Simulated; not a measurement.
# VCd: magnetic states

Aim, for VCd: relax the cell, then find which magnetic order is lowest.

Computed with an electronic-structure code (DFT PBE, scalar-relativistic, plane waves, PAW for the base; runs at other levels say so in their headings and inputs, unless a step's input says otherwise).

## 1. The starting structure

The structure is tetragonal, space group P4/mmm (No. 123). Conventional cell: a = 2.919 Å, b = 2.919 Å, c = 3.969 Å, α = 90.00°, β = 90.00°, γ = 90.00°. V (site symmetry 4/mmm) has 8 Cd at 2.86 Å and 4 V at 2.92 Å as nearest neighbours. Around Cd (site symmetry 4/mmm) lie 8 V at 2.86 Å and 4 Cd at 2.92 Å.

Coordinates:

```
CELL_PARAMETERS angstrom
2.91872 0.00000 0.00000
0.00000 2.91872 0.00000
0.00000 0.00000 3.96947
ATOMIC_POSITIONS crystal
V 0.00000 0.00000 0.00000
Cd 0.50000 0.50000 0.50000
```

This is a hypothetical structure, made by putting the elements on a prototype's sites.

## 2. Probe: one point at the start

input.yaml

```yaml
crystal:
  lattice:
    - [2.9187246573, 0.0, 0.0]
    - [0.0, 2.9187246573, 0.0]
    - [0.0, 0.0, 3.9694655339]
  atoms:
    - { symbol: V, position: [0.0, 0.0, 0.0], spin: 2.0 }
    - { symbol: Cd, position: [0.5, 0.5, 0.5] }
basis:
  ecutwfc: 420
kpoints:
  mp_grid: { grid: [6, 6, 4] }
hamiltonian:
  xc: pbe
scf:
  occupations: { method: gaussian, width: 0.1 }
  lower_state_search: "off"
output:
  forces: true
  stress: true
  eigenvalues: true
  populations: true
magnetization:
  spin_polarized: true
```

The run is started by

```console
> dft run input.yaml --threads 1 --pin off --max-ram 2560MiB --backend cpu --events-out ev --progress --plain --runs-dir out
```

Log, shortened:

```text
Warning: RAYON_NUM_THREADS=1 ignored (pool sized by the plan → 1); use --threads N
[...]
Pseudopotentials: kind: paw
Pseudopotential: V, paw, valence charge 13, recommended cutoff 420 eV (normal), V.paw
Pseudopotential: Cd, paw, valence charge 20, recommended cutoff 420 eV (normal), Cd.paw
Functional definition: PBE
[...]
Crystal: 2 atoms, lattice volume = 33.816 Å³
Basis set: ecut = 420 eV, 657 PW (Γ), exchange–correlation on 40×40×54 points (8 copies of the dense FFT grid, shifted against one another)
Bands: 22, of which v1, the nominal top of the filled ones, is band 17 counted from 1 (16 counted from 0)
Symmetry: 16 space group operations
Space group: P4/mmm (ITA 123), of the structure as read, at distance tolerance 3.2e-5 Å
Magnetic group: BNS 123.339 (UNI 999), of the structure as read, at distance tolerance 3.2e-5 Å
k-points: 30 of 144
[...]
WARN: the starting moments were not kept: the SCF closed with an absolute magnetisation of 4.3e-5 μB, where they sum to 2 μB in size (1 site). That is at most 0.1 of that sum. Measured as dr2_m measures the in/out step, that magnetisation stands 1.1e-9 eV from none, at or under the [...]
Spin contamination: 0.0000 ħ² per cell (⟨S²⟩ above its minimum at these occupations)
Per-site moments (μB) at R_I (Å): [(3.757043596477421e-5, 1.1811223485915234), (-2.2555662165790935e-7, 1.1811223485915234)]
Free energy (F): -11166.017680 eV
[...]
E sigma→0 (E₀):  -11166.011688 eV
Entropy (-TS):   -0.011984 eV (-5.992 meV/atom)
Fermi energy:    15.961566 eV
[...]
--- Forces (eV/Å), atoms counted from 1 ---
  atom   1  V     -0.00000000    -0.00000000     0.00000000
  atom   2  Cd     0.00000000     0.00000000     0.00000000
[...]
--- Stress (GPa, compression-positive) ---
       -2.892033       0.000000       0.000000
        0.000000      -2.892033       0.000000
        0.000000       0.000000       4.582471
  P = ⅓ Tr σ = -0.4005 GPa (-4.005 kbar)
--- Band table (eV; the first three rows and the last of 60) ---
[... band rows left out ...]
[...]
--- Löwdin populations: 2 sites ---
  site symbol       q [e]    m [muB]
     0      V     13.1789     0.0000
     1     Cd     19.1459    -0.0000
  spilling = 0.020459 (of n_electrons = 33.000000)
```

It took 5.9 s on 1 thread of Arm Neoverse V1, shared host; peak memory 0.3 GiB.

Site by site:

```
atom  Löwdin electrons
  V1             13.18
 Cd2             19.15
```

The Löwdin counts miss 0.68 of the 33 electrons, which the atomic orbitals do not span, so they are no charges.

The probe gives pressure -0.4 GPa, largest force 0.00 eV/Å, gap on this mesh none (metal). The gap decides the next run's mesh: 14×14×10 points.

## 3. Full relaxation

input.yaml

```yaml
crystal:
  lattice:
    - [2.9187246573, 0.0, 0.0]
    - [0.0, 2.9187246573, 0.0]
    - [0.0, 0.0, 3.9694655339]
  atoms:
    - { symbol: V, position: [0.0, 0.0, 0.0] }
    - { symbol: Cd, position: [0.5, 0.5, 0.5] }
basis:
  ecutwfc: 420
kpoints:
  mp_grid: { grid: [14, 14, 10] }
hamiltonian:
  xc: pbe
scf:
  occupations: { method: gaussian, width: 0.1 }
output:
  forces: true
  stress: true
  eigenvalues: true
  write_density: true
  write_potential: true
  elf: true
  volumetric_format: npy
relax:
  adjacent_minimum: "off"
  f_tol: 0.01
  max_steps: 80
  cell: { stress_tol: 0.05 }
```

The run is started by

```console
> dft run input.yaml --threads 1 --pin off --max-ram 2560MiB --backend cpu --events-out ev --progress --plain --runs-dir out
```

Log:

```text
Warning: RAYON_NUM_THREADS=1 ignored (pool sized by the plan → 1); use --threads N
Engine: dft, aarch64-unknown-linux-gnu
[... 4 set-up lines as earlier in the session ...]
  parameter kappa = 0.804
  parameter beta = 0.06672455060314922
  exchange = pbe_x(kappa = kappa, mu = beta*pi^2/3)
  correlation = pbe_c(beta = beta)
Crystal: 2 atoms, lattice volume = 33.816 Å³
Basis set: ecut = 420 eV, 657 PW (Γ), exchange–correlation on 40×40×54 points (8 copies of the dense FFT grid, shifted against one another)
Bands: 21, of which v1, the nominal top of the filled ones, is band 17 counted from 1 (16 counted from 0)
[... 2 set-up lines as earlier in the session ...]
k-points: 216 of 1960
Non-local potential: V, projectors of the file, l = 0: 3, l = 1: 2, l = 2: 3, l = 3: 1
Non-local potential: Cd, projectors of the file, l = 0: 3, l = 1: 2, l = 2: 2, l = 3: 1
PAW form: soft (Blöchl's): semilocal exchange-correlation on the pseudo side does not see the compensation charge
PAW one-centre angular grid: V, 590 points (default); XC on 64 Gauss nodes
PAW one-centre angular grid: Cd, 590 points (default); XC on 64 Gauss nodes
Initial density: superposition of atomic densities (neutral atoms: chi_scale 0, normalization atom), corrected by the library's trained network
Initial wavefunctions: pseudopotential atomic-orbital guess
Functional: x = pbe(κ = 0.804, μ = 0.2195149727645171), c = pbe(β = 0.06672455060314922)
SCF iter   1: F=—  HF=-11166.022255 eV  |F-HF|=—  |Δ(HF+E_count)|=         —  Δρ=3.75e-3  dr2=3.21e-3  ethr=1.77e-3  ⟨swp⟩=4.1  Hψ=16521  notcnv=0
preconditioner: auto → Kerker (q_TF=auto, 2.717 Å⁻¹)  [metal: Δε(μ)=0.006 eV  Ē_g=8.437 eV  σ=0.100 eV  W_gap=0.04  n_scr=14 (ndim 8)  ℏωp=26.3 eV  f_vac=0.000  D(μ)=1.82/eV (n_scr^D=18)]
SCF iter   2: F=—  HF=-11166.022450 eV  |F-HF|=—  |Δ(HF+E_count)|=   1.95e-4  Δρ=1.97e-3  dr2=9.62e-4  ethr=9.72e-6  ⟨swp⟩=1.7  Hψ=6514  notcnv=0
SCF iter   3: F=—  HF=-11166.022423 eV  |F-HF|=—  |Δ(HF+E_count)|=   2.70e-5  Δρ=3.25e-4  dr2=3.84e-5  ethr=2.91e-6  ⟨swp⟩=2.0  Hψ=4880  notcnv=0
SCF iter   4: F=—  HF=-11166.022501 eV  |F-HF|=—  |Δ(HF+E_count)|=   7.84e-5  Δρ=1.10e-4  dr2=4.88e-6  ethr=1.16e-7  ⟨swp⟩=2.3  Hψ=6120  notcnv=0
SCF iter   5: F=—  HF=-11166.022500 eV  |F-HF|=—  |Δ(HF+E_count)|=   1.07e-6  Δρ=3.59e-5  dr2=5.62e-7  ethr=1.48e-8  ⟨swp⟩=2.0  Hψ=6206  notcnv=0
SCF iter   6: F=-11166.022500 eV  HF=-11166.022500 eV  |F-HF|=1.81e-8  |Δ(HF+E_count)|=   1.27e-7  Δρ=1.11e-5  dr2=4.05e-8  ethr=3.03e-10  ⟨swp⟩=8.4  Hψ=26089  notcnv=0
SCF 1 converged in 6 iterations: F = -11166.022500 eV  dr2 = 4.05e-8
relax step   1: F+E_penalty+E_count = -11166.02249991 eV  Δ(F+E_penalty+E_count) = +0.000e0 eV  max|allowed force component| = 4.782e-29 eV/Å  Δτ_max = 0.0000 Å  P = -0.456 GPa  Ω = 33.816 Å³  (6 SCF iters, dr2 threshold 1.00e-7 eV, accepted)
Crystal: 2 atoms, lattice volume = 33.390 Å³
Basis set: ecut = 420 eV, 673 PW (Γ), exchange–correlation on 40×40×54 points (8 copies of the dense FFT grid, shifted against one another)
Initial density: handed on by an earlier stage of this run
Initial wavefunctions: those handed on with the density
iter 1 solved again at ethr=2.23e-5 eV; its pass at ethr=3.10e-3 eV (dr2=7.35e-3 eV) is discarded
SCF iter   1: F=—  HF=-11166.086511 eV  |F-HF|=—  |Δ(HF+E_count)|=         —  Δρ=4.55e-3  dr2=7.19e-3  ethr=2.23e-5  ⟨swp⟩=1.7  Hψ=23476  notcnv=0
preconditioner: auto → Kerker (q_TF=auto, 2.723 Å⁻¹)  [metal: Δε(μ)=0.002 eV  Ē_g=8.532 eV  σ=0.100 eV  W_gap=0.01  n_scr=14 (ndim 8)  ℏωp=26.5 eV  f_vac=0.000  D(μ)=2.12/eV (n_scr^D=20)]
SCF iter   2: F=—  HF=-11166.085481 eV  |F-HF|=—  |Δ(HF+E_count)|=   1.03e-3  Δρ=2.66e-3  dr2=3.07e-3  ethr=2.18e-5  ⟨swp⟩=1.2  Hψ=4588  notcnv=0
SCF iter   3: F=—  HF=-11166.084648 eV  |F-HF|=—  |Δ(HF+E_count)|=   8.33e-4  Δρ=5.52e-4  dr2=2.65e-4  ethr=9.30e-6  ⟨swp⟩=2.0  Hψ=5265  notcnv=0
SCF iter   4: F=—  HF=-11166.084562 eV  |F-HF|=—  |Δ(HF+E_count)|=   8.56e-5  Δρ=1.63e-4  dr2=1.35e-5  ethr=8.04e-7  ⟨swp⟩=2.1  Hψ=5556  notcnv=0
SCF iter   5: F=—  HF=-11166.084592 eV  |F-HF|=—  |Δ(HF+E_count)|=   2.96e-5  Δρ=4.71e-5  dr2=4.91e-7  ethr=4.09e-8  ⟨swp⟩=2.1  Hψ=5626  notcnv=0
SCF iter   6: F=-11166.084592 eV  HF=-11166.084592 eV  |F-HF|=4.28e-8  |Δ(HF+E_count)|=   6.05e-9  Δρ=1.81e-5  dr2=7.14e-8  ethr=6.06e-10  ⟨swp⟩=8.1  Hψ=27735  notcnv=0
SCF 2 converged in 6 iterations: F = -11166.084592 eV  dr2 = 7.14e-8
relax step   2: F+E_penalty+E_count = -11166.08459205 eV  Δ(F+E_penalty+E_count) = -6.209e-2 eV  max|allowed force component| = 1.026e-29 eV/Å  Δτ_max = 0.0000 Å  P = +0.846 GPa  Ω = 33.390 Å³  energy of the carried Pulay correction = +2.033e-4 eV  (6 SCF iters, dr2 threshold 2.00e-7 eV, accepted)
Crystal: 2 atoms, lattice volume = 34.212 Å³
Basis set: ecut = 420 eV, 683 PW (Γ), exchange–correlation on 40×40×54 points (8 copies of the dense FFT grid, shifted against one another)
iter 1 solved again at ethr=5.28e-5 eV; its pass at ethr=3.10e-3 eV (dr2=1.74e-2 eV) is discarded
SCF iter   1: F=—  HF=-11166.116546 eV  |F-HF|=—  |Δ(HF+E_count)|=         —  Δρ=6.23e-3  dr2=1.77e-2  ethr=5.28e-5  ⟨swp⟩=1.2  Hψ=23427  notcnv=0
preconditioner: auto → Kerker (q_TF=auto, 2.712 Å⁻¹)  [metal: Δε(μ)=0.030 eV  Ē_g=8.522 eV  σ=0.100 eV  W_gap=0.16  n_scr=14 (ndim 8)  ℏωp=26.2 eV  f_vac=0.000  D(μ)=1.76/eV (n_scr^D=16)]
SCF iter   2: F=—  HF=-11166.114286 eV  |F-HF|=—  |Δ(HF+E_count)|=   2.26e-3  Δρ=3.05e-3  dr2=4.89e-3  ethr=5.28e-5  ⟨swp⟩=1.0  Hψ=4538  notcnv=0
SCF iter   3: F=—  HF=-11166.113468 eV  |F-HF|=—  |Δ(HF+E_count)|=   8.18e-4  Δρ=6.40e-4  dr2=2.60e-4  ethr=1.48e-5  ⟨swp⟩=1.7  Hψ=4803  notcnv=0
SCF iter   4: F=—  HF=-11166.113435 eV  |F-HF|=—  |Δ(HF+E_count)|=   3.31e-5  Δρ=2.31e-4  dr2=1.29e-5  ethr=7.86e-7  ⟨swp⟩=2.0  Hψ=6331  notcnv=0
SCF iter   5: F=—  HF=-11166.113309 eV  |F-HF|=—  |Δ(HF+E_count)|=   1.26e-4  Δρ=4.52e-5  dr2=8.53e-7  ethr=3.90e-8  ⟨swp⟩=2.2  Hψ=7324  notcnv=0
SCF iter   6: F=-11166.113309 eV  HF=-11166.113309 eV  |F-HF|=1.25e-7  |Δ(HF+E_count)|=   1.14e-7  Δρ=1.77e-5  dr2=1.76e-7  ethr=6.06e-10  ⟨swp⟩=8.6  Hψ=28861  notcnv=0
SCF 3 converged in 6 iterations: F = -11166.113309 eV  dr2 = 1.76e-7
relax step   3: F+E_penalty+E_count = -11166.11330852 eV  Δ(F+E_penalty+E_count) = -2.872e-2 eV  max|allowed force component| = 9.664e-30 eV/Å  Δτ_max = 0.0000 Å  P = -2.176 GPa  Ω = 34.212 Å³  energy of the carried Pulay correction = -1.388e-4 eV  (6 SCF iters, dr2 threshold 2.00e-7 eV, accepted)
[... from here on, the SCF cycles and remarks between the steps are left out ...]
relax step   4: F+E_penalty+E_count = -11166.09547008 eV  Δ(F+E_penalty+E_count) = +1.784e-2 eV  max|allowed force component| = 2.209e-29 eV/Å  Δτ_max = 0.0000 Å  P = +2.977 GPa  Ω = 32.837 Å³  energy of the carried Pulay correction = +4.812e-4 eV  (6 SCF iters, dr2 threshold 2.00e-7 eV, rejected (line search))
relax step   5: F+E_penalty+E_count = -11166.12523109 eV  Δ(F+E_penalty+E_count) = -1.192e-2 eV  max|allowed force component| = 2.534e-29 eV/Å  Δτ_max = 0.0000 Å  P = -0.099 GPa  Ω = 33.592 Å³  energy of the carried Pulay correction = +1.339e-4 eV  (10 SCF iters, accepted)
relax step   6: F+E_penalty+E_count = -11166.12578803 eV  Δ(F+E_penalty+E_count) = -5.569e-4 eV  max|allowed force component| = 0.000e0 eV/Å  Δτ_max = 0.0000 Å  P = -0.037 GPa  Ω = 33.575 Å³  energy of the carried Pulay correction = +1.440e-4 eV  (6 SCF iters, dr2 threshold 2.00e-7 eV, accepted)
relax step   7: F+E_penalty+E_count = -11166.12580690 eV  Δ(F+E_penalty+E_count) = -1.887e-5 eV  max|allowed force component| = 3.826e-29 eV/Å  Δτ_max = 0.0000 Å  P = +0.002 GPa  Ω = 33.564 Å³  energy of the carried Pulay correction = +1.484e-4 eV  (6 SCF iters, dr2 threshold 4.50e-8 eV, accepted)
relax step   8: F+E_penalty+E_count = -11166.12790758 eV  Δ(F+E_penalty+E_count) = -2.101e-3 eV  max|allowed force component| = 3.471e-29 eV/Å  Δτ_max = 0.0000 Å  P = +0.167 GPa  Ω = 33.564 Å³  stress off target by 4.82e-1 GPa  SCF on the basis re-selected at this cell (its energy is not comparable with the rows above)  (7 SCF iters)
relax step   9: F+E_penalty+E_count = -11166.12807186 eV  Δ(F+E_penalty+E_count) = -1.643e-4 eV  max|allowed force component| = 3.155e-30 eV/Å  Δτ_max = 0.0000 Å  P = +0.026 GPa  Ω = 33.609 Å³  energy of the carried Pulay correction = -1.904e-5 eV  (6 SCF iters, dr2 threshold 2.00e-7 eV, accepted)
relax step  10: F+E_penalty+E_count = -11166.12807182 eV  Δ(F+E_penalty+E_count) = +3.938e-8 eV  max|allowed force component| = 3.606e-28 eV/Å  Δτ_max = 0.0000 Å  P = -0.000 GPa  Ω = 33.617 Å³  energy of the carried Pulay correction = -2.250e-5 eV  (6 SCF iters, accepted)
iter 1 solved again at ethr=2.67e-9 eV; its pass at ethr=3.10e-3 eV (dr2=8.80e-7 eV) is discarded
SCF iter   1: F=—  HF=-11166.128057 eV  |F-HF|=—  |Δ(HF+E_count)|=         —  Δρ=4.06e-5  dr2=1.49e-8  ethr=2.67e-9  ⟨swp⟩=3.0  Hψ=29320  notcnv=0
preconditioner: auto → Kerker (q_TF=auto, 2.720 Å⁻¹)  [metal: Δε(μ)=0.004 eV  Ē_g=8.551 eV  σ=0.100 eV  W_gap=0.02  n_scr=14 (ndim 8)  ℏωp=26.4 eV  f_vac=0.000  D(μ)=1.56/eV (n_scr^D=16)]
SCF iter   2: F=—  HF=-11166.128097 eV  |F-HF|=—  |Δ(HF+E_count)|=   3.96e-5  Δρ=2.06e-5  dr2=3.80e-9  ethr=4.51e-11  ⟨swp⟩=2.1  Hψ=7230  notcnv=0
SCF iter   3: F=—  HF=-11166.128097 eV  |F-HF|=—  |Δ(HF+E_count)|=   4.10e-7  Δρ=1.13e-6  dr2=3.48e-11  ethr=1.15e-11  ⟨swp⟩=1.0  Hψ=4536  notcnv=0
iter 4 did not close the SCF: its close was put off for the readings that it lacked (scf_convergence_deferred on its scf_iter line)
SCF iter   4: F=-11166.128097 eV  HF=-11166.128097 eV  |F-HF|=9.09e-12  |Δ(HF+E_count)|=  9.04e-10  Δρ=1.76e-7  dr2=2.92e-12  ethr=1.00e-12  ⟨swp⟩=1.0  Hψ=4536  notcnv=0
iter 5 did not close the SCF: its close was put off for the readings that it lacked (scf_convergence_deferred on its scf_iter line)
SCF iter   5: F=-11166.128097 eV  HF=-11166.128097 eV  |F-HF|=0.00e0  |Δ(HF+E_count)|=  3.64e-12  Δρ=3.16e-8  dr2=3.26e-13  ethr=1.00e-12  ⟨swp⟩=1.0  Hψ=4536  notcnv=0
iter 6 did not close the SCF: its close was put off for the readings that it lacked (scf_convergence_deferred on its scf_iter line)
SCF iter   6: F=-11166.128097 eV  HF=-11166.128097 eV  |F-HF|=1.82e-12  |Δ(HF+E_count)|=  3.64e-12  Δρ=9.45e-9  dr2=5.71e-14  ethr=1.00e-12  ⟨swp⟩=1.0  Hψ=4536  notcnv=0
iter 7 did not close the SCF: its close was put off for the readings that it lacked (scf_convergence_deferred on its scf_iter line)
SCF iter   7: F=-11166.128097 eV  HF=-11166.128097 eV  |F-HF|=1.82e-12  |Δ(HF+E_count)|=  3.64e-12  Δρ=3.28e-9  dr2=1.54e-15  ethr=1.00e-12  ⟨swp⟩=1.0  Hψ=4536  notcnv=0
SCF iter   8: F=-11166.128097 eV  HF=-11166.128097 eV  |F-HF|=3.64e-12  |Δ(HF+E_count)|=    0.00e0  Δρ=8.51e-10  dr2=1.65e-16  ethr=1.00e-12  ⟨swp⟩=2.0  Hψ=11206  notcnv=0
SCF 11 converged in 8 iterations: F = -11166.128097 eV  dr2 = 1.65e-16
relax step  11: F+E_penalty+E_count = -11166.12809703 eV  Δ(F+E_penalty+E_count) = -2.521e-5 eV  max|allowed force component| = 4.218e-28 eV/Å  Δτ_max = 0.0000 Å  P = -0.001 GPa  Ω = 33.617 Å³  stress off target by 8.40e-4 GPa  SCF on the basis re-selected at this cell (its energy is not comparable with the rows above)  (8 SCF iters)
basis re-selected at this cell: Δ(F+E_penalty+E_count) = -2.521e-5 eV, ΔP = -0.001 GPa vs the last step (what re-selecting the basis moved, of the pressure what is left beyond the Pulay correction that the steps carried, after the strain that the cell walked since its last selection, with what the two solves' SCF thresholds leave and, on support functions, any second-order correction that the steps lacked; it is no measure of the basis error at this ecutwfc). This SCF's stress stands 8.40e-4 GPa from its target on what of the cell is left free (relax.cell.stress_tol is 5.00e-2 GPa) and its largest allowed force component is 4.22e-28 eV/Å (relax.f_tol is 1.00e-2 eV/Å): within both
SCF converged after 8 iterations
Free energy (F): -11166.128097 eV
Harris-Foulkes:  -11166.128097 eV  (|F-HF|=3.64e-12)
Internal energy: -11166.120302 eV  (E = F + TS)
E sigma→0 (E₀):  -11166.124199 eV
Entropy (-TS):   -0.007795 eV (-3.898 meV/atom)
Fermi energy:    16.051093 eV
--- Per-component energies (eV) ---
  E_band       = -513.972765
  E_kinetic    = 839.139334
  E_local      = -3757.891220  (includes V_loc(G=0)·N_el)
  E_nonlocal   = -13.499380
  E_hartree    = 1769.487590
  E_xc         = -307.683830
  E_vxc        = -387.745086  (∫ρ·V_xc dr)
  E_paw        = -5193.131645  (= ΣΔE_a)
  E_vpaw       = -732.951873  (= ΣTr[D̂ρ^β])
  E_aug_tail   = 0.000280  (compensation charges beyond the density's cutoff)
  E_ewald      = -4502.541431
  E_smearing   = -0.007795  (= −TS)
  E_closure    = 0.000000  (closes the sum)
  Σ components = -11166.128097   (vs F -11166.128097, Δ=0.00e0)
--- Forces (eV/Å), atoms counted from 1 ---
  atom   1  V      0.00000000     0.00000000     0.00000000
  atom   2  Cd    -0.00000000     0.00000000     0.00000000
  max |Σ_I F_I| component: 6.71e-28 eV/Å
--- Stress (GPa, compression-positive) ---
       -0.000755      -0.000000       0.000000
       -0.000000      -0.000755      -0.000000
        0.000000      -0.000000      -0.000840
  P = ⅓ Tr σ = -0.0008 GPa (-0.008 kbar)
--- Band table (eV; the first three rows and the last of 216) ---
  k-point 0: bands = ["-86.5736", "-48.0647", "-47.5943", "-47.5943", "-47.5576", "-21.9930", "-21.6595", "-21.6595", "6.1753", "6.5756", "7.7841", "7.9489", "7.9489", "8.3055", "14.5724", "14.8960", "15.5858", "17.5961", "17.5961", "18.3632", "21.4124"]
  k-point 1: bands = ["-86.5736", "-48.0650", "-47.5943", "-47.5943", "-47.5573", "-21.9933", "-21.6596", "-21.6596", "6.1767", "6.5824", "7.8732", "7.9512", "7.9512", "8.3057", "14.1783", "14.8891", "15.6270", "17.5714", "17.5714", "18.3624", "21.8798"]
  k-point 2: bands = ["-86.5736", "-48.0658", "-47.5943", "-47.5943", "-47.5565", "-21.9942", "-21.6596", "-21.6596", "6.1803", "6.6000", "7.9573", "7.9573", "8.1367", "8.3061", "13.3070", "14.8710", "15.6516", "17.5080", "17.5080", "18.3600", "23.0736"]
  k-point 215: bands = ["-86.5596", "-47.9805", "-47.6817", "-47.6817", "-47.5412", "-21.9715", "-21.9715", "-21.9168", "6.3644", "7.1050", "7.1050", "8.0694", "8.9090", "13.8213", "14.7207", "14.7207", "17.0366", "19.1165", "21.2872", "21.2872", "21.5661"]
--- Relaxed structure (9 steps of the walk, 8 accepted, 2 SCFs on fresh bases) ---
  F+E_penalty+E_count = -11166.12809703 eV   max|allowed force component| = 4.218e-28 eV/Å   (the final SCF, on the basis selected at the relaxed cell)
  cell:  # Å, volume = 33.6173 Å³
    - [2.7515367286791905, 1.146198915370752e-33, 0.0]
    - [1.146198915370752e-33, 2.7515367286791905, 0.0]
    - [0.0, 0.0, 4.440303685087801]
  atoms:
    - { symbol: V, position: [-1.1820491223913348e-36, -3.1071580849230486e-36, 0.0] }
    - { symbol: Cd, position: [0.5, 0.5, 0.5000000000000001] }
```

Run time: 88 s. Hardware: 1 thread of Arm Neoverse V1, shared host; peak memory 0.43 GiB.

Relaxation path:

| step | energy from step 1 (eV/cell) | largest force component (eV/Å) | pressure (GPa) | volume (Å³) |
| --- | --- | --- | --- | --- |
| 1 | 0.0000 | 0.0000 | -0.46 | 33.82 |
| 2 | -0.0621 | 0.0000 | 0.85 | 33.39 |
| 3 | -0.0908 | 0.0000 | -2.18 | 34.21 |
| 4 | -0.0730 | 0.0000 | 2.98 | 32.84 |
| 5 | -0.1027 | 0.0000 | -0.10 | 33.59 |
| 6 | -0.1033 | 0.0000 | -0.04 | 33.57 |
| 7 | -0.1033 | 0.0000 | 0.00 | 33.56 |
| 8 | -0.1054 | 0.0000 | 0.17 | 33.56 |
| 9 | -0.1056 | 0.0000 | 0.03 | 33.61 |
| 10 | -0.1056 | 0.0000 | 0.00 | 33.62 |
| 11 | -0.1056 | 0.0000 | 0.00 | 33.62 |

Step 1 is the start. Steps 8, 11 each repeat the geometry before them on a plane-wave basis chosen anew, so the energy can jump there without any move. Step 4 was tried and not accepted.

|  | before | after | change |
| --- | --- | --- | --- |
| a (Å) | 2.919 | 2.752 | -5.7 % |
| b (Å) | 2.919 | 2.752 | -5.7 % |
| c (Å) | 3.969 | 4.440 | +11.9 % |
| volume (Å³/atom) | 16.91 | 16.81 | -0.6 % |
| shortest distance (Å) | 2.863 | 2.752 | -3.9 % |
| space group (0.01 Å) | P4/mmm | P4/mmm | same |

The run keeps the 16 symmetry operations of the start, so it could not have lowered the symmetry.

Density in a lattice plane of the grid's cell (edges 2.75 and 4.44 Å, at 0.500 of the third edge), which holds Cd.

Values in e/Å³, 12 rows by 8 columns:
```
 0.23  0.21  0.18  0.16  0.16  0.16  0.18  0.21
 0.19  0.19  0.19  0.19  0.19  0.19  0.19  0.19
 0.18  0.20  0.25  0.35  0.41  0.35  0.25  0.20
 0.20  0.27  0.66  1.86  2.98  1.86  0.66  0.27
 0.25  0.45  2.35  9.05 15.04  9.05  2.35  0.45
 0.27  0.58  3.92 15.41 25.52 15.41  3.92  0.58
 0.25  0.45  2.35  9.05 15.04  9.05  2.35  0.45
 0.20  0.27  0.66  1.86  2.98  1.86  0.66  0.27
 0.18  0.20  0.25  0.35  0.41  0.35  0.25  0.20
 0.19  0.19  0.19  0.19  0.19  0.19  0.19  0.19
 0.23  0.21  0.18  0.16  0.16  0.16  0.18  0.21
 0.26  0.23  0.18  0.16  0.15  0.16  0.18  0.23
```
Columns run along the first of these edges and rows up along the second, over one cell in 8 and 12 even steps from the bottom left corner. Atoms in the plane (fractional): Cd at (0.50, 0.50).

ELF in the same plane.

Values, 12 rows by 8 columns:
```
0.36 0.36 0.39 0.47 0.52 0.47 0.39 0.36
0.41 0.40 0.40 0.39 0.37 0.39 0.40 0.40
0.41 0.37 0.27 0.22 0.21 0.22 0.27 0.37
0.31 0.24 0.24 0.34 0.40 0.34 0.24 0.24
0.23 0.21 0.37 0.58 0.71 0.58 0.37 0.21
0.20 0.22 0.44 0.72 0.91 0.72 0.44 0.22
0.23 0.21 0.37 0.58 0.71 0.58 0.37 0.21
0.31 0.24 0.24 0.34 0.40 0.34 0.24 0.24
0.41 0.37 0.27 0.22 0.21 0.22 0.27 0.37
0.41 0.40 0.40 0.39 0.37 0.39 0.40 0.40
0.36 0.36 0.39 0.47 0.52 0.47 0.39 0.36
0.35 0.34 0.36 0.46 0.54 0.46 0.36 0.34
```
Columns run along the first of these edges and rows up along the second, over one cell in 8 and 12 even steps from the bottom left corner. Atoms in the plane (fractional): Cd at (0.50, 0.50).

Both are smooth fields of the valence electrons: close to the nuclei they are not physical.

The highest ELF values outside the cores: 0.54 between the atoms, 1.9 Å from V.

(Part 1 of 3 ends here.)
